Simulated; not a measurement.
# CH5Cl2NOSi: molecular dynamics, part 2 of 2

Aim: follow the molecule's vibrations and see whether its bonds hold. The start is relaxed first. Runs: 40 steps of 2.5 fs at constant energy, with velocities drawn for 1500 K; 150 steps of 1 fs under a Langevin thermostat at 300 K. SMILES of the start: CO[Si](N)(Cl)Cl.

RKS LDA/6-31G. The steps go on from the part before.

## (5) Run 2

150 steps of 1 fs under a Langevin thermostat at 300 K, from the relaxed start.

The input, input.yaml:

```yaml
crystal:
  periodic: [false, false, false]
  atoms:
    - { symbol: Si, position_ang: [-0.028508, 0.038457, -0.014514] }
    - { symbol: "N", position_ang: [0.122992, -0.113344, 1.695995] }
    - { symbol: H, position_ang: [-0.437399, -0.785802, 2.219024] }
    - { symbol: H, position_ang: [0.678893, 0.534442, 2.253872] }
    - { symbol: O, position_ang: [1.439971, -0.019973, -0.86822] }
    - { symbol: C, position_ang: [2.31994, -1.16448, -0.776562] }
    - { symbol: H, position_ang: [1.876251, -2.039196, -1.290496] }
    - { symbol: H, position_ang: [3.2571, -0.881606, -1.28023] }
    - { symbol: H, position_ang: [2.528723, -1.429017, 0.27907] }
    - { symbol: Cl, position_ang: [-0.858265, 1.899365, -0.666166] }
    - { symbol: Cl, position_ang: [-1.320898, -1.602145, -0.570274] }
basis:
  gaussian: { orbitals: "6-31G" }
hamiltonian:
  xc: lda
md:
  timestep: 1.0
  n_steps: 150
  ensemble: nvt_langevin
  temperature: 300.0
  initial_velocities: maxwell_boltzmann
  seed: 8906
  friction: 0.01
```

On the command line:

```
$ dft run input.yaml --threads 1 --pin off --max-ram 2048MiB --backend cpu --events-out ev --progress --plain --runs-dir out
```

The program printed, shortened:

```text
Warning: RAYON_NUM_THREADS=1 ignored (pool sized by the plan → 1); use --threads N
[...]
Functional definition: SPW92
[...]
991 factors; integrals over basis functions are off by at most 1.6e-4 eV
[...]
mean field -37427.71081874 eV, -1375.4430031750 hartree, gradient 8.4e-6 eV, S^2 0.000000; 0 other end points of the search recorded, 0 dependent functions left out
[...]
reference -37427.71085041 eV, -1375.4430043391 hartree; 37, 37 occupied and 39, 39 virtual orbitals, 991 factors
md step     0: t =     0.00 fs  T =   272.7 K  F+E_penalty+E_count = -37427.71081874 eV  E_kin = 0.387780 eV  (27 SCF iters)
[...]
md step    18: t =    18.00 fs  T =   165.2 K  F+E_penalty+E_count = -37427.54049191 eV  E_kin = 0.234864 eV  (27 SCF iters)
[...]
md step    36: t =    36.00 fs  T =   161.4 K  F+E_penalty+E_count = -37427.54545462 eV  E_kin = 0.229462 eV  (27 SCF iters)
[...]
md step    54: t =    54.00 fs  T =   217.4 K  F+E_penalty+E_count = -37427.53606964 eV  E_kin = 0.309176 eV  (28 SCF iters)
[...]
md step    72: t =    72.00 fs  T =   247.3 K  F+E_penalty+E_count = -37427.54667659 eV  E_kin = 0.351655 eV  (29 SCF iters)
md step    73: t =    73.00 fs  T =   215.1 K  F+E_penalty+E_count = -37427.52602045 eV  E_kin = 0.305858 eV  (29 SCF iters)
md step    74: t =    74.00 fs  T =   198.3 K  F+E_penalty+E_count = -37427.49940444 eV  E_kin = 0.281985 eV  (28 SCF iters)
```

## (6) More of the same log: dynamics from the start

Output, continued, shortened:

```text
md step    75: t =    75.00 fs  T =   207.3 K  F+E_penalty+E_count = -37427.49922714 eV  E_kin = 0.294787 eV  (29 SCF iters)
[...]
md step    94: t =    94.00 fs  T =   223.9 K  F+E_penalty+E_count = -37427.43019094 eV  E_kin = 0.318341 eV  (28 SCF iters)
[...]
md step   113: t =   113.00 fs  T =   143.7 K  F+E_penalty+E_count = -37427.39584924 eV  E_kin = 0.204284 eV  (27 SCF iters)
[...]
md step   132: t =   132.00 fs  T =   188.5 K  F+E_penalty+E_count = -37427.37406306 eV  E_kin = 0.268065 eV  (27 SCF iters)
[...]
md step   149: t =   149.00 fs  T =   234.8 K  F+E_penalty+E_count = -37427.48057492 eV  E_kin = 0.333818 eV  (27 SCF iters)
[...]
md step   150: t =   150.00 fs  T =   264.7 K  F+E_penalty+E_count = -37427.50882729 eV  E_kin = 0.376424 eV  (28 SCF iters)
Total energy: -37427.50885868 eV, -1375.4355812798 hartree
[...]
Atom 1 at    -0.041245    -0.123050     1.857000 Å, force    -0.148808    -0.301432     0.024418 eV/Å
Atom 2 at    -0.142088    -1.037717     2.315770 Å, force     0.056539     0.298866    -0.233885 eV/Å
Atom 3 at    -0.006735     0.678392     2.479683 Å, force     0.055394     0.175415     0.081518 eV/Å
Atom 4 at     1.340435    -0.018100    -0.841591 Å, force    -0.574196     0.354335     0.316963 eV/Å
Atom 5 at     2.196249    -1.134632    -1.205992 Å, force     0.192994     1.180178    -0.878511 eV/Å
Atom 6 at     1.623679    -2.059576    -1.390722 Å, force    -0.059808    -0.006774    -0.212125 eV/Å
Atom 7 at     2.800894    -0.789836    -2.126592 Å, force    -0.940011    -0.573038     1.034552 eV/Å
Atom 8 at     2.892079    -1.282331    -0.386132 Å, force     0.529462    -0.316538     0.459960 eV/Å
Atom 9 at    -0.922491     1.995047    -0.280521 Å, force     0.195652    -0.562910     0.040777 eV/Å
Atom 10 at    -1.046894    -1.803184    -0.522138 Å, force    -0.301899     0.098758     0.064634 eV/Å
Dipole moment:     0.432288    -0.302318     0.626963 e Å
```

Run time: 7.9 min. Hardware: 1 thread of Arm Neoverse V2, shared host; peak memory 0.13 GiB.

## (7) The trajectory

The trajectory, every 11 steps (energies from step 0):

| time (fs) | T (K) | potential energy change (meV/atom) |
| --- | --- | --- |
| 0.0 | 273 | 0.0 |
| 11.0 | 188 | 14.7 |
| 22.0 | 213 | 11.1 |
| 33.0 | 143 | 18.8 |
| 44.0 | 152 | 18.6 |
| 55.0 | 240 | 14.6 |
| 66.0 | 245 | 21.3 |
| 77.0 | 205 | 21.2 |
| 88.0 | 230 | 27.8 |
| 99.0 | 218 | 28.4 |
| 110.0 | 151 | 31.2 |
| 121.0 | 157 | 27.1 |
| 132.0 | 189 | 30.6 |
| 143.0 | 151 | 29.9 |
| 150.0 | 265 | 18.4 |

time (fs), T (K) and a bar:
```
      0.0        273 #############################
      7.0        155 ######
     13.0        203 ###############
     20.0        186 ############
     26.0        162 #######
     33.0        143 ###
     39.0        126 
     46.0        181 ###########
     52.0        161 #######
     59.0        280 ##############################
     65.0        240 ######################
     72.0        247 ########################
     78.0        180 ##########
     85.0        173 #########
     91.0        266 ###########################
     98.0        207 ################
    104.0        231 ####################
    111.0        138 ##
    117.0        188 ############
    124.0        174 #########
    130.0        233 #####################
    137.0        158 ######
    143.0        151 #####
    150.0        265 ###########################
```

## (8) Frames from the trajectory

Extended XYZ, with forces in eV/Å:

```xyz
11
time_fs=19.0 T=180 dE=0.1603
Si   -0.071    0.034   -0.042   -0.137    0.147    0.349
N     0.095   -0.229    1.643    0.029    0.397    0.993
H    -0.514   -0.822    2.204   -0.211   -0.308   -0.359
H     0.622    0.395    2.256    0.250    0.157   -0.259
O     1.407    0.031   -0.837    0.353    0.249    0.054
C     2.348   -1.053   -0.790    0.601   -0.053   -0.231
H     1.874   -1.933   -1.281    0.557    0.078   -0.053
H     3.265   -0.663   -1.290   -0.474   -0.418   -0.336
H     2.722   -1.350    0.217   -0.663    0.189    0.167
Cl   -0.878    1.951   -0.606   -0.005   -0.284    0.010
Cl   -1.290   -1.647   -0.559   -0.300   -0.154   -0.335
11
time_fs=38.0 T=146 dE=0.1644
Si   -0.099    0.059   -0.056    0.301   -0.846    0.707
N     0.048   -0.216    1.638    0.140    0.481    0.713
H    -0.528   -0.864    2.160   -0.381   -0.557   -0.250
H     0.529    0.396    2.298    0.264    0.288   -0.367
O     1.389    0.071   -0.847    0.248   -0.117   -0.616
C     2.369   -0.988   -0.821    0.835    0.381    0.528
H     1.987   -1.968   -1.169   -0.098    0.207   -0.217
H     3.269   -0.650   -1.410   -0.837   -0.242    0.112
H     2.724   -1.115    0.228   -0.100   -0.122   -0.085
Cl   -0.875    1.964   -0.528   -0.296    0.269   -0.237
Cl   -1.271   -1.708   -0.544   -0.078    0.259   -0.288
11
time_fs=56.0 T=225 dE=0.1796
Si   -0.104    0.038   -0.012    0.727   -0.077    0.170
N     0.023   -0.155    1.691    0.594    1.372   -0.224
H    -0.330   -0.962    2.129   -0.684   -1.609    0.723
H     0.348    0.550    2.355    0.044    0.122   -0.343
O     1.360    0.089   -0.890   -0.267   -0.061    0.144
C     2.378   -0.938   -0.826   -1.303   -0.247   -0.667
H     2.016   -1.881   -1.270   -0.380   -0.297    0.180
H     3.119   -0.619   -1.534    1.159    0.503   -0.087
H     2.696   -1.125    0.195    0.502    0.071    0.463
Cl   -0.882    1.958   -0.462   -0.285    0.143   -0.178
Cl   -1.226   -1.735   -0.534   -0.107    0.080   -0.181
11
time_fs=75.0 T=207 dE=0.2116
Si   -0.055    0.002    0.056   -0.066    0.133   -0.587
N     0.049   -0.096    1.782    0.168    0.651   -1.552
H    -0.112   -0.923    2.306   -0.169   -1.008    0.661
H     0.128    0.780    2.270    0.121    0.466    0.614
O     1.313    0.102   -0.995   -0.284   -0.072    0.761
C     2.351   -0.914   -0.924   -0.712   -0.736   -0.354
H     1.906   -1.901   -1.259    0.360    0.459    0.235
H     3.081   -0.606   -1.707    0.146   -0.153    0.780
H     2.709   -1.043    0.140    0.279    0.241   -0.852
Cl   -0.895    1.946   -0.408   -0.056   -0.395    0.116
Cl   -1.161   -1.795   -0.570    0.212    0.414    0.178
11
time_fs=94.0 T=224 dE=0.2806
Si   -0.057   -0.020    0.105   -0.355    0.501   -0.304
N     0.073   -0.053    1.841    0.026   -0.143   -1.986
H     0.110   -0.923    2.324   -0.014   -0.800    0.829
H     0.176    0.812    2.333    0.043    0.617    0.625
O     1.266    0.107   -0.972   -0.655    0.035   -0.068
C     2.257   -0.920   -1.041    1.292    0.809   -0.808
H     1.868   -1.928   -1.195   -0.396   -0.439   -0.155
H     2.975   -0.661   -1.896   -0.823   -0.271    0.979
H     2.769   -0.853   -0.084    0.850   -0.470    0.371
Cl   -0.890    1.925   -0.339   -0.169   -0.323    0.111
Cl   -1.103   -1.835   -0.593    0.201    0.482    0.405
11
time_fs=112.0 T=140 dE=0.3382
Si   -0.126   -0.019    0.117    1.060   -0.156    0.173
N     0.118   -0.079    1.838   -0.467    0.724   -1.481
H     0.229   -0.924    2.360    0.047   -0.599    0.620
H     0.169    0.832    2.284    0.059   -0.052    0.538
O     1.240    0.053   -0.896    1.275   -0.189    0.274
C     2.268   -0.974   -1.102   -1.676   -0.566   -0.105
H     1.749   -1.964   -1.159    0.278    0.142   -0.041
H     2.686   -0.757   -2.066    0.341    0.211   -1.014
H     3.115   -1.074   -0.412   -0.179    0.584    0.801
Cl   -0.897    1.928   -0.299   -0.347   -0.108    0.026
Cl   -1.031   -1.850   -0.592   -0.390    0.008    0.208
11
time_fs=131.0 T=211 dE=0.3043
Si   -0.074    0.010    0.119   -1.046    0.249    0.438
N     0.086   -0.099    1.819   -0.294   -0.781   -0.420
H     0.078   -1.021    2.249    0.068   -0.020    0.254
H    -0.018    0.694    2.419    0.012    0.680    0.586
O     1.248   -0.034   -0.828    1.302    0.546   -0.975
C     2.169   -1.032   -1.178    1.350   -1.168    1.449
H     1.739   -2.076   -1.213   -0.013    0.718   -0.199
H     2.671   -0.772   -2.095   -0.078    0.172   -1.027
H     3.037   -1.077   -0.430   -0.931    0.089   -0.304
Cl   -0.930    1.963   -0.269    0.050   -0.517    0.021
Cl   -1.017   -1.832   -0.563   -0.420    0.032    0.176
11
time_fs=150.0 T=265 dE=0.2020
Si   -0.083    0.039    0.141    0.995   -0.347   -0.698
N    -0.041   -0.123    1.857   -0.149   -0.301    0.024
H    -0.142   -1.038    2.316    0.057    0.299   -0.234
H    -0.007    0.678    2.480    0.055    0.175    0.082
O     1.340   -0.018   -0.842   -0.574    0.354    0.317
C     2.196   -1.135   -1.206    0.193    1.180   -0.878
H     1.624   -2.060   -1.391   -0.060   -0.007   -0.212
H     2.801   -0.790   -2.127   -0.940   -0.573    1.035
H     2.892   -1.282   -0.386    0.529   -0.317    0.460
Cl   -0.922    1.995   -0.281    0.196   -0.563    0.041
Cl   -1.047   -1.803   -0.522   -0.302    0.099    0.065
```

On run 2: Against a set 300 K the second half averages 198 K with a spread of 33 K; 26 meV/atom has gone into potential energy, and a thermostat that acts over some 100 fs has not made it up in 150 fs. No bond forms or breaks.

## (9) Summary of results

This closing draws on all 2 parts.

| quantity | value |
| --- | --- |
| relaxation of the start | 13 moves, 0.291 eV lower |
| run 1: length | 40 steps of 2.5 fs |
| run 1: temperature, first and last step | 1500 and 29284 K |
| run 1: temperature, second half | mean 29801 K, from 29014 to 32354 K |
| run 1: potential energy, second half | +1273 meV/atom from this run's first step |
| run 1: largest change of the total energy | 4315.97 meV/atom |
| run 1: bonds formed or broken | 3 |
| run 2: length | 150 steps of 1 fs |
| run 2: temperature, first and last step | 273 and 265 K |
| run 2: temperature, second half | mean 198 K, from 138 to 269 K |
| run 2: potential energy, second half | +26 meV/atom from this run's first step |
| run 2: bonds formed or broken | 0 |

**Reading.** Mean temperatures of the second halves: none that means anything (unstable run), 198 K. Bonds changed in run 1 (an artefact of the unstable or too long step). 150 fs on 11 atoms is far too short and small for converged averages. The nuclei move classically, without zero-point motion, which matters most for hydrogen. The basis is very small, so the numbers are rough.
